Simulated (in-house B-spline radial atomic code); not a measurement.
# Au⁷⁴⁺: excited configurations

Wanted: excitation energies of Au⁷⁴⁺ as differences of total energies (ΔSCF).

Method: Dirac-Hartree-Fock, average of configuration, Fermi nucleus, basis-set limit. Code: in-house B-spline radial atomic code version 1.

## 1. Starting point

| Quantity | Value |
| --- | --- |
| element | gold (Z = 79) |
| charge | +74 |
| electrons | 5 |
| configuration | [He] 2s2 2p1 |
| Hamiltonian | Dirac-Coulomb |
| nucleus | Fermi, rms radius 5.437 fm |

The outer shells:

[He] 2s2 2p1
```
[He] core
2s [↑↓]
2p [↑ ][  ][  ]
```

The boxes draw the filling by Hund's rule, which heavy ions in jj coupling don't follow; these runs average over all states of the configuration.

Input settings:

```ini
Z = 79
electrons = 5.0
configuration = [He] 2s2 2p1
hamiltonian = dirac
method = hf
spin_polarised = False
nucleus = fermi
rms_radius = 5.4371
mass_number = 197
atomic_mass = 196.966570103
speed_of_light = 137.035999084
```

From the earlier run of the reference: total energy -9237.474427 hartree. Levels, eight at most:

```csv
orbital,occupation,energy (eV),<r> (bohr)
1s1/2,2,-90333.9,0.01680
2s1/2,2,-22202.6,0.06789
2p1/2,0.333333,-21969.2,0.05547
2p3/2,0.666667,-19961.9,0.06322
```

## 2. [He] 2s1 2p1 5p1

Settings: those of step 1 with these lines changed.

```diff
@@ -2,3 +2,3 @@
 electrons = 5.0
-configuration = [He] 2s2 2p1
+configuration = [He] 2s1 2p1 5p1
 hamiltonian = dirac
```

Results of the run (chosen fields of its result record, rounded):

```text
status: converged
iterations: 13
energy [hartree]: {"total": -8538.87325663, "kinetic": 10365.0170805, "nuclear": -19061.9011275, "coulomb": 219.720653575, "exact_exchange": -61.7098631354}
breit [hartree]: {"gaunt": 9.348932, "retardation": -0.3523697, "frequency_dependence": -0.06352055}
qed [hartree]: {"self_energy": 15.61395, "uehling": -3.294747, "wichmann_kroll": 0.1437474}
recoil [hartree]: 0.02206567
total_with_corrections [hartree]: -8517.45519425
orbitals [hartree, bohr; first row names the columns]:
  - ["name", "occ", "eps", "<r>"]
  - ["1s1/2", 2.0, -3334.546, 0.016797]
  - ["2s1/2", 1.0, -826.42022, 0.067627]
  - ["2p1/2", 0.33333, -814.83968, 0.056174]
  - ["2p3/2", 0.66667, -739.93422, 0.064204]
  - ["5p1/2", 0.33333, -123.25885, 0.4518]
  - ["5p3/2", 0.66667, -119.04197, 0.46993]
sum_r [bohr^k]: {"-1": 241.3308, "1": 0.6266381, "2": 0.2549458}
energy_minus_base [hartree]: 698.60117
energy_minus_base_with_corrections [hartree]: 696.792666
```

It took 0.71 s on 1 thread, shared host.

energy_minus_base is the energy less that of the reference run.

## 3. Configuration [He] 2s2 6s1

Settings: those of step 2 with these lines changed.

```diff
@@ -2,3 +2,3 @@
 electrons = 5.0
-configuration = [He] 2s1 2p1 5p1
+configuration = [He] 2s2 6s1
 hamiltonian = dirac
```

From the record:

```text
status: converged
iterations: 6
energy [hartree]: {"total": -8562.46914647, "kinetic": 10522.0634539, "nuclear": -19235.6681782, "coulomb": 226.221508124, "exact_exchange": -75.0859302842}
breit [hartree]: {"gaunt": 9.121215, "retardation": -0.2077452, "frequency_dependence": 0.02331631}
qed [hartree]: {"self_energy": 16.68372, "uehling": -3.526064, "wichmann_kroll": 0.1534187}
recoil [hartree]: 0.02384769
total_with_corrections [hartree]: -8540.19743511
orbitals [hartree, bohr; first row names the columns]:
  - ["name", "occ", "eps", "<r>"]
  - ["1s1/2", 2.0, -3337.4266, 0.016787]
  - ["2s1/2", 2.0, -826.66985, 0.067619]
  - ["6s1/2", 1.0, -83.140709, 0.67518]
sum_r [bohr^k]: {"-1": 243.5335, "1": 0.8439905, "2": 0.5220213}
energy_minus_base [hartree]: 675.00528
energy_minus_base_with_corrections [hartree]: 674.050425
```

It took 0.15 s on 1 thread, shared host.

## 4. [He] 2s1 2p1 5f1

Settings: those of step 3 with these lines changed.

```diff
@@ -2,3 +2,3 @@
 electrons = 5.0
-configuration = [He] 2s2 6s1
+configuration = [He] 2s1 2p1 5f1
 hamiltonian = dirac
```

From the record:

```text
status: converged
iterations: 6
energy [hartree]: {"total": -8535.03753466, "kinetic": 10354.0970142, "nuclear": -19047.3348801, "coulomb": 219.823766625, "exact_exchange": -61.6234353588}
breit [hartree]: {"gaunt": 9.280531, "retardation": -0.3376015, "frequency_dependence": -0.06042192}
qed [hartree]: {"self_energy": 15.60624, "uehling": -3.294212, "wichmann_kroll": 0.1437159}
recoil [hartree]: 0.02214981
total_with_corrections [hartree]: -8513.67713638
orbitals [hartree, bohr; first row names the columns]:
  - ["name", "occ", "eps", "<r>"]
  - ["1s1/2", 2.0, -3334.6421, 0.016796]
  - ["2s1/2", 1.0, -826.24032, 0.067618]
  - ["2p1/2", 0.33333, -817.58119, 0.055203]
  - ["2p3/2", 0.66667, -742.97885, 0.062914]
  - ["5f5/2", 0.42857, -113.7979, 0.4131]
  - ["5f7/2", 0.57143, -113.21777, 0.41592]
sum_r [bohr^k]: {"-1": 241.1464, "1": 0.5762674, "2": 0.2060324}
energy_minus_base [hartree]: 702.436892
energy_minus_base_with_corrections [hartree]: 700.570724
```

Wall time 0.54 s (1 thread, shared host).

## 5. Configuration [He] 2s2 5g1

Settings: those of step 4 with these lines changed.

```diff
@@ -2,3 +2,3 @@
 electrons = 5.0
-configuration = [He] 2s1 2p1 5f1
+configuration = [He] 2s2 5g1
 hamiltonian = dirac
```

From the record:

```text
status: converged
iterations: 6
energy [hartree]: {"total": -8592.3209351, "kinetic": 10543.0694905, "nuclear": -19290.4327332, "coulomb": 230.007694546, "exact_exchange": -74.965386972}
breit [hartree]: {"gaunt": 9.090248, "retardation": -0.2027474, "frequency_dependence": 0.02278974}
qed [hartree]: {"self_energy": 16.64374, "uehling": -3.518265, "wichmann_kroll": 0.1530911}
recoil [hartree]: 0.02393084
total_with_corrections [hartree]: -8570.10814378
orbitals [hartree, bohr; first row names the columns]:
  - ["name", "occ", "eps", "<r>"]
  - ["1s1/2", 2.0, -3336.5318, 0.016787]
  - ["2s1/2", 2.0, -825.61128, 0.067616]
  - ["5g7/2", 0.44444, -113.18236, 0.36279]
  - ["5g9/2", 0.55556, -112.8406, 0.36465]
sum_r [bohr^k]: {"-1": 244.2266, "1": 0.5326261, "2": 0.1561866}
energy_minus_base [hartree]: 645.153491
energy_minus_base_with_corrections [hartree]: 644.139716
```

Run time: 0.32 s. Hardware: 1 thread, shared host.

## 6. Configuration [He] 2s1 2p1 4s1

Settings: those of step 5 with these lines changed.

```diff
@@ -2,3 +2,3 @@
 electrons = 5.0
-configuration = [He] 2s2 5g1
+configuration = [He] 2s1 2p1 4s1
 hamiltonian = dirac
```

From the record:

```text
status: converged
iterations: 12
energy [hartree]: {"total": -8613.66609457, "kinetic": 10463.2790209, "nuclear": -19241.0192364, "coulomb": 226.016333424, "exact_exchange": -61.9422124846}
breit [hartree]: {"gaunt": 9.381589, "retardation": -0.3524917, "frequency_dependence": -0.0590196}
qed [hartree]: {"self_energy": 15.74315, "uehling": -3.321529, "wichmann_kroll": 0.1448647}
recoil [hartree]: 0.02236508
total_with_corrections [hartree]: -8592.10716178
orbitals [hartree, bohr; first row names the columns]:
  - ["name", "occ", "eps", "<r>"]
  - ["1s1/2", 2.0, -3332.9013, 0.016797]
  - ["2s1/2", 1.0, -815.66385, 0.068673]
  - ["2p1/2", 0.33333, -816.25234, 0.055221]
  - ["2p3/2", 0.66667, -741.71447, 0.062935]
  - ["4s1/2", 1.0, -201.56507, 0.29046]
sum_r [bohr^k]: {"-1": 243.5985, "1": 0.453096, "2": 0.1067358}
energy_minus_base [hartree]: 623.808332
energy_minus_base_with_corrections [hartree]: 622.140698
```

It took 0.58 s on 1 thread, shared host.

## 7. Energies above the reference

| net move | configuration | energy above the reference (eV) | with Breit, QED, recoil (eV) | largest <r> (bohr) |
| --- | --- | --- | --- | --- |
| 2s → 4s | [He] 2s1 2p1 4s1 | 16974.7 | 16929.3 | 0.290 |
| 2p → 5g | [He] 2s2 5g1 | 17555.5 | 17527.9 | 0.365 |
| 2p → 6s | [He] 2s2 6s1 | 18367.8 | 18341.8 | 0.675 |
| 2s → 5p | [He] 2s1 2p1 5p1 | 19009.9 | 18960.7 | 0.470 |
| 2s → 5f | [He] 2s1 2p1 5f1 | 19114.3 | 19063.5 | 0.416 |

Quantum defects of the promoted electron, δ = n − ζ/√(−2ε) with ζ = 75 and ε its orbital energy in hartree:

| promotion | δ |
| --- | --- |
| 2s → 4s | 0.265 |
| 2p → 5g | 0.011 |
| 2p → 6s | 0.184 |
| 2s → 5p | 0.168 |
| 2s → 5f | 0.021 |

**Reading.** The energies run from 16974.7 eV (2s → 4s) to 19114.3 eV (2s → 5f). Of those tabulated, the defect is largest for 4s (0.26) and least for 5g (0.01); at this charge much of the defect is relativistic. Two partly filled shells share a symmetry and can mix in the average, which may lower the energy, for: 2s → 4s; 2s → 5p. These are averages over configurations, without correlation, not spectroscopic levels.
